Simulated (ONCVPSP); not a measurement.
# An ONCV potential for arsenic, from input to tests

Task: generate the file, and judge it by its errors in other configurations, its logarithmic derivatives, its ghosts and its cutoff.

The numbers are computed with ONCVPSP 4.0.1.1 (patched build) (PBE, scalar-relativistic, spin-unpolarised reference atom).

## (1) Starting point

The settings as typed:

- element: arsenic (As, Z = 33)
- type: optimised norm-conserving Vanderbilt (ONCV)
- frozen core: [Ne]
- valence charge: 23
- reference configuration: 3s2 3p6 3d10 4s2 4p3
- partial waves: 3s+4s: rc 1.15 bohr, ncon 4, nbas 8, qcut 11.1 1/bohr, 2 projectors; 3p+4p: rc 1.20 bohr, ncon 4, nbas 8, qcut 9.3 1/bohr, 2 projectors; 3d: rc 0.70 bohr, ncon 4, nbas 9, qcut 24.5 1/bohr, 2 projectors, debl 3.5 Ha
- local potential: polynomial inside 0.55 bohr (lpopt 5, dvloc0 2 Ha)
- core correction: not asked for

An earlier all-electron run gives the scale for the radii.

All-electron outer shells of the reference configuration (PBE, scalar-relativistic, ld1.x):

```json
{"shell": "2s", "level (eV)": "-1486.76", "outermost node (bohr)": "0.06", "outermost maximum (bohr)": "0.17"}
{"shell": "2p", "level (eV)": "-1303.65", "outermost node (bohr)": "–", "outermost maximum (bohr)": "0.14"}
{"shell": "3s", "level (eV)": "-190.31", "outermost node (bohr)": "0.25", "outermost maximum (bohr)": "0.52"}
{"shell": "3p", "level (eV)": "-133.68", "outermost node (bohr)": "0.22", "outermost maximum (bohr)": "0.52"}
{"shell": "3d", "level (eV)": "-40.65", "outermost node (bohr)": "–", "outermost maximum (bohr)": "0.47"}
{"shell": "4s", "level (eV)": "-14.49", "outermost node (bohr)": "0.73", "outermost maximum (bohr)": "1.61"}
{"shell": "4p", "level (eV)": "-5.19", "outermost node (bohr)": "0.78", "outermost maximum (bohr)": "2.00"}
```

## (2) Generating the potential

Contents of As.dat:

```
# ATOM AND REFERENCE CONFIGURATION
# atsym  z   nc   nv     iexc    psfile
  As 33.00    3    5        4      upf
#
#   n    l    f
    1    0    2.00
    2    0    2.00
    2    1    6.00
    3    0    2.00
    3    1    6.00
    3    2   10.00
    4    0    2.00
    4    1    3.00
#
# PSEUDOPOTENTIAL AND OPTIMIZATION
# lmax
    2
#
#   l,   rc,      ep,       ncon, nbas, qcut
    0    1.15    0.00    4    8   11.10
    1    1.20    0.00    4    8    9.30
    2    0.70    0.00    4    9   24.50
#
# LOCAL POTENTIAL
# lloc, lpopt,  rc(5),   dvloc0
    4    5    0.55    2.00
#
# VANDERBILT-KLEINMAN-BYLANDER PROJECTORs
# l, nproj, debl
    0    2    1.10
    1    2    1.50
    2    2    3.50
#
# MODEL CORE CHARGE
# icmod, fcfact, rcfact
    0    0.00    0.00
#
# LOG DERIVATIVE ANALYSIS
# epsh1, epsh2, depsh
   -8.00    5.00    0.04
#
# OUTPUT GRID
# rlmax, drl
    6.00    0.01
#
# TEST CONFIGURATIONS
# ncnf
    4
# nvcnf
#   n    l    f
    5
    3    0    2.00
    3    1    6.00
    3    2   10.00
    4    0    2.00
    4    1    2.00
#
    5
    3    0    2.00
    3    1    6.00
    3    2   10.00
    4    0    2.00
    4    1    1.00
#
    5
    3    0    2.00
    3    1    6.00
    3    2   10.00
    4    0    2.00
    4    1    0.00
#
    5
    3    0    2.00
    3    1    6.00
    3    2   10.00
    4    0    1.00
    4    1    0.00
#
```

The run is started by

```sh
oncvpsp.x < As.dat > As.out
```

Output in As.out (without the consistency checks and plot data):

```text
ONCVPSP  (Optimized Norm-Conservinng Vanderbilt PSeudopotential)
scalar-relativistic version 4.0.1.1, modified

#   n    l    f        energy (Ha)
    1    0    2.00    -4.3068475E+02
    2    0    2.00    -5.4637418E+01
    2    1    6.00    -4.7908348E+01
    3    0    2.00    -6.9936029E+00
    3    1    6.00    -4.9125576E+00
    3    2   10.00    -1.4936966E+00
    4    0    2.00    -5.3265325E-01
    4    1    3.00    -1.9091332E-01

Reference configufation results
  iterations    23
  all-electron total energy (Ha)   -2.26080651D+03

Begin loop to  construct optimized pseudo wave functions
and semi-local pseudopoentials for all angular momenta

Calculating optimized projector #   1

 for l=   0

    Fraction of norm inside rc  0.980157
    Optimizing pswf for qcut=  11.11 a_B^-1,  ecut=  61.73 Ha
    Residual kinetic energy error=  6.74D-07 Ha

    Energy error per electron        Cutoff
         Ha          eV             Ha
         0.01000     0.27211       18.14
         0.00100     0.02721       32.50
         0.00010     0.00272       45.71
         0.00001     0.00027       53.64

Calculating optimized projector #   2

 for l=   0

    Fraction of norm inside rc  0.104076
    Optimizing pswf for qcut=  11.11 a_B^-1,  ecut=  61.73 Ha
    Residual kinetic energy error=  3.75D-06 Ha

    Energy error per electron        Cutoff
         Ha          eV             Ha
         0.01000     0.27211       15.30
         0.00100     0.02721       36.52
         0.00010     0.00272       49.12
         0.00001     0.00027       57.91

Calculating optimized projector #   1

 for l=   1

    Fraction of norm inside rc  0.974652
    Optimizing pswf for qcut=   9.30 a_B^-1,  ecut=  43.22 Ha
    Residual kinetic energy error=  8.72D-04 Ha

    Energy error per electron        Cutoff
         Ha          eV             Ha
         0.01000     0.27211       35.79
         0.00100     0.02721       43.37
         0.00010     0.00272      130.15
         0.00001     0.00027      157.27

Calculating optimized projector #   2

 for l=   1

    Fraction of norm inside rc  0.054222
    Optimizing pswf for qcut=   9.30 a_B^-1,  ecut=  43.22 Ha
    Residual kinetic energy error=  3.08D-04 Ha

    Energy error per electron        Cutoff
         Ha          eV             Ha
         0.01000     0.27211       30.24
         0.00100     0.02721       39.09
         0.00010     0.00272       57.68
         0.00001     0.00027      154.87

   Wellstate for l =  2  n =  5
     eigenvalue =   2.0063
     asymptotic potential =   2.5063
     half-point radius =  3.2053

Calculating optimized projector #   1

 for l=   2

    Fraction of norm inside rc  0.614245
    Optimizing pswf for qcut=  24.52 a_B^-1,  ecut= 300.59 Ha
    Residual kinetic energy error=  1.94D-07 Ha

    Energy error per electron        Cutoff
         Ha          eV             Ha
         0.01000     0.27211      180.99
         0.00100     0.02721      215.82
         0.00010     0.00272      244.54
         0.00001     0.00027      267.29

Calculating optimized projector #   2

 for l=   2

    Fraction of norm inside rc  0.034239
    Optimizing pswf for qcut=  24.52 a_B^-1,  ecut= 300.59 Ha
    Residual kinetic energy error=  4.65D-08 Ha

    Energy error per electron        Cutoff
         Ha          eV             Ha
         0.01000     0.27211      141.27
         0.00100     0.02721      186.97
         0.00010     0.00272      223.17
         0.00001     0.00027      253.81

Construct Vanderbilt / Kleinmman-Bylander projectors

B matrix Hermiticity error, ll=   0
   1   2    1.3062E-03

  Orthonormal projector coefficients  2.8305E+01  3.8094E+00

B matrix Hermiticity error, ll=   1
   1   2    6.4362E-04

  Orthonormal projector coefficients  1.8483E+01 -3.2639E+00

B matrix Hermiticity error, ll=   2
   1   2   -5.3084E-04

  Orthonormal projector coefficients -2.6323E+01 -5.7685E+00

Pseudoatom total energy -329.475755

Diagnostic tests using Vanderbilt-Kleinman-Bylander pseudopotentials
  1 or more projectors used as specified by nproj input data

   l    rcore       rmatch      e in        delta e   norm test  slope test

   0   1.1536175   1.1886438  -6.9936029   0.0000146   1.0003440   1.0002994
   0   1.1536175   1.1886438  -0.5326533   0.0000105   1.0000525   1.0000382

   1   1.2029503   1.2394745  -4.9125576  -0.0000072   1.0003141   1.0002966
   1   1.2029503   1.2394745  -0.1909133   0.0000112   1.0000556   1.0000476

   2   0.7021493   0.7234680  -1.4936966  -0.0000584   1.0002650   1.0002613
   2   0.7021493   0.7234680   2.0063034  -0.0001568   1.0006548   1.0006548

 Testing for bound ghosts
   n   l    E NL Schr. Eq   E Basis Diag.   E Cutoff

   1   0       -6.993588       -6.993587    199.16
   2   0       -0.532643       -0.461511    199.16

   2   1       -4.912565       -4.912555    210.76
   3   1       -0.190902       -0.050544    210.76

   3   2       -1.493755       -1.470400    898.25

 Testing for highly-localized positive-energy ghosts
       l    <radius>/rc     E Basis Diag.   E Cutoff

Test configuration 0

   n   l     f        eae           eps        diff
   1   0  2.0000 -430.68474654
   2   0  2.0000  -54.63741766
   2   1  6.0000  -47.90834793
   3   0  2.0000   -6.99360286   -6.99358823    1.46D-05
   3   1  6.0000   -4.91255763   -4.91256483   -7.19D-06
   3   2 10.0000   -1.49369658   -1.49375493   -5.84D-05
   4   0  2.0000   -0.53265325   -0.53264271    1.05D-05
   4   1  3.0000   -0.19091332   -0.19090209    1.12D-05

    Total energies and differences
      AE_ref= -2.26080651D+03  AE_tst= -2.26080651D+03  dif=  0.00D+00
      PS_ref= -3.29475755D+02  PS_tst= -3.29475755D+02  dif= -2.84D-13
      PSP excitation error=  2.84D-13

Test configuration 1

   n   l     f        eae           eps        diff
   1   0  2.0000 -431.04793338
   2   0  2.0000  -54.99773572
   2   1  6.0000  -48.26903610
   3   0  2.0000   -7.35274464   -7.35259920    1.45D-04
   3   1  6.0000   -5.27167127   -5.27157940    9.19D-05
   3   2 10.0000   -1.85213267   -1.85211439    1.83D-05
   4   0  2.0000   -0.85830378   -0.85828831    1.55D-05
   4   1  2.0000   -0.49022998   -0.49020994    2.00D-05

    Total energies and differences
      AE_ref= -2.26080651D+03  AE_tst= -2.26047028D+03  dif=  3.36D-01
      PS_ref= -3.29475755D+02  PS_tst= -3.29139494D+02  dif=  3.36D-01
      PSP excitation error= -3.26D-05

Test configuration 2

   n   l     f        eae           eps        diff
   1   0  2.0000 -431.48242963
   2   0  2.0000  -55.42607330
   2   1  6.0000  -48.69813149
   3   0  2.0000   -7.77848885   -7.77814000    3.49D-04
   3   1  6.0000   -5.69728781   -5.69699292    2.95D-04
   3   2 10.0000   -2.27619489   -2.27607354    1.21D-04
   4   0  2.0000   -1.22918273   -1.22915901    2.37D-05
   4   1  1.0000   -0.83306953   -0.83303027    3.93D-05

    Total energies and differences
      AE_ref= -2.26080651D+03  AE_tst= -2.25981179D+03  dif=  9.95D-01
      PS_ref= -3.29475755D+02  PS_tst= -3.28480938D+02  dif=  9.95D-01
      PSP excitation error= -1.00D-04

Test configuration 3

   n   l     f        eae           eps        diff
   1   0  2.0000 -431.97662462
   2   0  2.0000  -55.91023323
   2   1  6.0000  -49.18349980
   3   0  2.0000   -8.25834629   -8.25770532    6.41D-04
   3   1  6.0000   -6.17686237   -6.17623188    6.30D-04
   3   2 10.0000   -2.75313011   -2.75287133    2.59D-04
   4   0  2.0000   -1.63281311   -1.63277082    4.23D-05

    Total energies and differences
      AE_ref= -2.26080651D+03  AE_tst= -2.25879371D+03  dif=  2.01D+00
      PS_ref= -3.29475755D+02  PS_tst= -3.27462765D+02  dif=  2.01D+00
      PSP excitation error= -1.92D-04

Test configuration 4

   n   l     f        eae           eps        diff
   1   0  2.0000 -432.57970645
   2   0  2.0000  -56.49755950
   2   1  6.0000  -49.77221425
   3   0  2.0000   -8.84111004   -8.84086363    2.46D-04
   3   1  6.0000   -6.75872934   -6.75797797    7.51D-04
   3   2 10.0000   -3.32949030   -3.32995113   -4.61D-04
   4   0  1.0000   -2.09381070   -2.09382625   -1.56D-05

    Total energies and differences
      AE_ref= -2.26080651D+03  AE_tst= -2.25693244D+03  dif=  3.87D+00
      PS_ref= -3.29475755D+02  PS_tst= -3.25601301D+02  dif=  3.87D+00
      PSP excitation error= -3.90D-04
```

Run time: 3.3 s. Hardware: 1 thread of Intel Xeon 6975P-C, shared host.

All-electron and pseudo partial waves u(r) = r·R(r), from the program's wave files:

```tsv
r (bohr)	3s AE	3s PS	3d AE	3d PS
0.060	-0.0222	0.2497	0.0607	0.0209
0.120	-0.7374	0.4896	0.2739	0.1467
0.180	-0.6257	0.7102	0.5486	0.4017
0.240	-0.0785	0.9034	0.8013	0.7186
0.300	0.5203	1.0618	0.9936	0.9955
0.360	0.9909	1.1809	1.1196	1.1683
0.420	1.2869	1.2576	1.1855	1.2345
0.480	1.4250	1.2913	1.2032	1.2309
0.540	1.4450	1.2847	1.1859	1.1952
0.600	1.3860	1.2423	1.1449	1.1462
0.660	1.2796	1.1702	1.0887	1.0884
0.720	1.1498	1.0764	1.0237	1.0234
0.780	1.0125	0.9688	0.9546	0.9543
0.840	0.8780	0.8552	0.8844	0.8841
0.900	0.7523	0.7421	0.8152	0.8150
0.960	0.6384	0.6348	0.7485	0.7483
1.020	0.5375	0.5366	0.6851	0.6849
1.080	0.4498	0.4495	0.6254	0.6253
1.140	0.3743	0.3741	0.5698	0.5697
1.200	0.3102	0.3100	0.5183	0.5182
1.260	0.2560	0.2559	0.4708	0.4707
1.320	0.2107	0.2106	0.4272	0.4271
1.380	0.1729	0.1728	0.3873	0.3872
1.440	0.1416	0.1415	0.3509	0.3508
1.500	0.1156	0.1156	0.3177	0.3176
1.560	0.0944	0.0943	0.2875	0.2874
```

## (3) Transferability, from the output's test configurations

The tests as a table, with energies relative to 3s2 3p6 3d10 4s2 4p3.

| valence configuration | charge | ΔE all-electron (eV) | error AE − PS (meV) |
| --- | --- | --- | --- |
| 3s2 3p6 3d10 4s2 4p2 | +1 | 9.149 | -0.9 |
| 3s2 3p6 3d10 4s2 4p1 | +2 | 27.068 | -2.7 |
| 3s2 3p6 3d10 4s2 4p0 | +3 | 54.771 | -5.2 |
| 3s2 3p6 3d10 4s1 4p0 | +4 | 105.419 | -11 |

## (4) Does it scatter like the atom?

Taken from the files of the generation run. The phase is arctan(r·R′/R) of the radial function R, unwrapped, with energies in Ha. A pole is an energy at which the radial function vanishes at the test radius. The pseudo phase is shifted by a multiple of π to meet the all-electron one at the reference energy. Levels narrower than the energy grid can be missing from the poles. The last column is the largest difference on the grid between −0.5 and +0.5 Ha.

```tsv
channel	radius (bohr)	reference (Ha)	poles AE	poles PS	window around the reference with phases within 0.05 rad (Ha)	largest difference near zero (rad)
s	1.17	-0.53	-6.60	-6.60	the whole range	0.000
p	1.22	-0.19	-4.53	-4.53	the whole range	0.000
d	0.71	-1.49	3.75	3.75	the whole range	0.000
```

Phases (rad) along the scan:

```tsv
E (Ha)	s AE	s PS	d AE	d PS
-7.96	0.768	0.768	0.809	0.809
-7.24	-1.036	-1.036	0.709	0.709
-6.52	-1.597	-1.597	0.577	0.577
-5.80	-1.734	-1.734	0.401	0.401
-5.08	-1.811	-1.811	0.171	0.171
-4.36	-1.874	-1.874	-0.108	-0.108
-3.64	-1.938	-1.939	-0.405	-0.405
-2.92	-2.015	-2.015	-0.675	-0.675
-2.20	-2.117	-2.117	-0.892	-0.892
-1.48	-2.265	-2.265	-1.059	-1.059
-0.76	-2.497	-2.497	-1.185	-1.185
-0.04	-2.867	-2.867	-1.282	-1.282
0.68	-3.359	-3.359	-1.359	-1.359
1.40	-3.797	-3.798	-1.422	-1.422
2.12	-4.085	-4.087	-1.474	-1.474
2.84	-4.263	-4.265	-1.520	-1.520
3.56	-4.378	-4.381	-1.561	-1.561
4.28	-4.458	-4.461	-1.597	-1.597
5.00	-4.517	-4.521	-1.632	-1.632
```

## (5) Convergence and ghost test

Read off the output, the cutoffs (Ha) at which the residual kinetic energy of the hardest occupied pseudo-wave falls to 1 and 0.1 mHa per electron: 216 Ha and 245 Ha.

The program's own ghost test: no bound ghost flagged; no localised positive-energy state flagged.

Cutoff (Ha) at which the first wave of each channel reaches a given error (Ha per electron):

```tsv
error	s	p	d
1.0e-02	18.1	35.8	181.0
3.2e-03	20.7	39.1	199.1
1.0e-03	32.5	43.4	215.8
3.2e-04	40.8	78.1	232.1
1.0e-04	45.7	130.2	244.5
3.2e-05	50.3	144.3	257.5
1.0e-05	53.6	157.3	267.3
```

## (6) Results

```
                                                quantity                              value
  cutoffs for 1 and 0.1 mHa per electron, occupied waves                  216 Ha and 245 Ha
                                            bound ghosts                         none found
                                          GHOST(+) flags                 none at low energy
                            largest test error (AE − PS)  -11 meV, for 3s2 3p6 3d10 4s1 4p0
largest phase difference near zero energy, channels read                          0.000 rad
```

In words: By total energies transferability is good: the largest error is 11 meV on 105.4 eV, for 3s2 3p6 3d10 4s1 4p0. By its cutoff, 216 Ha for the looser tolerance, it is very hard. At the looser tolerance the 3d wave is the slowest; 3p needs 43 Ha. It is free of bound ghosts as far as tested. Near zero energy the phases of the channels with partial waves agree within 0.001 rad. These are tests on the free atom; a crystal test is still owed.
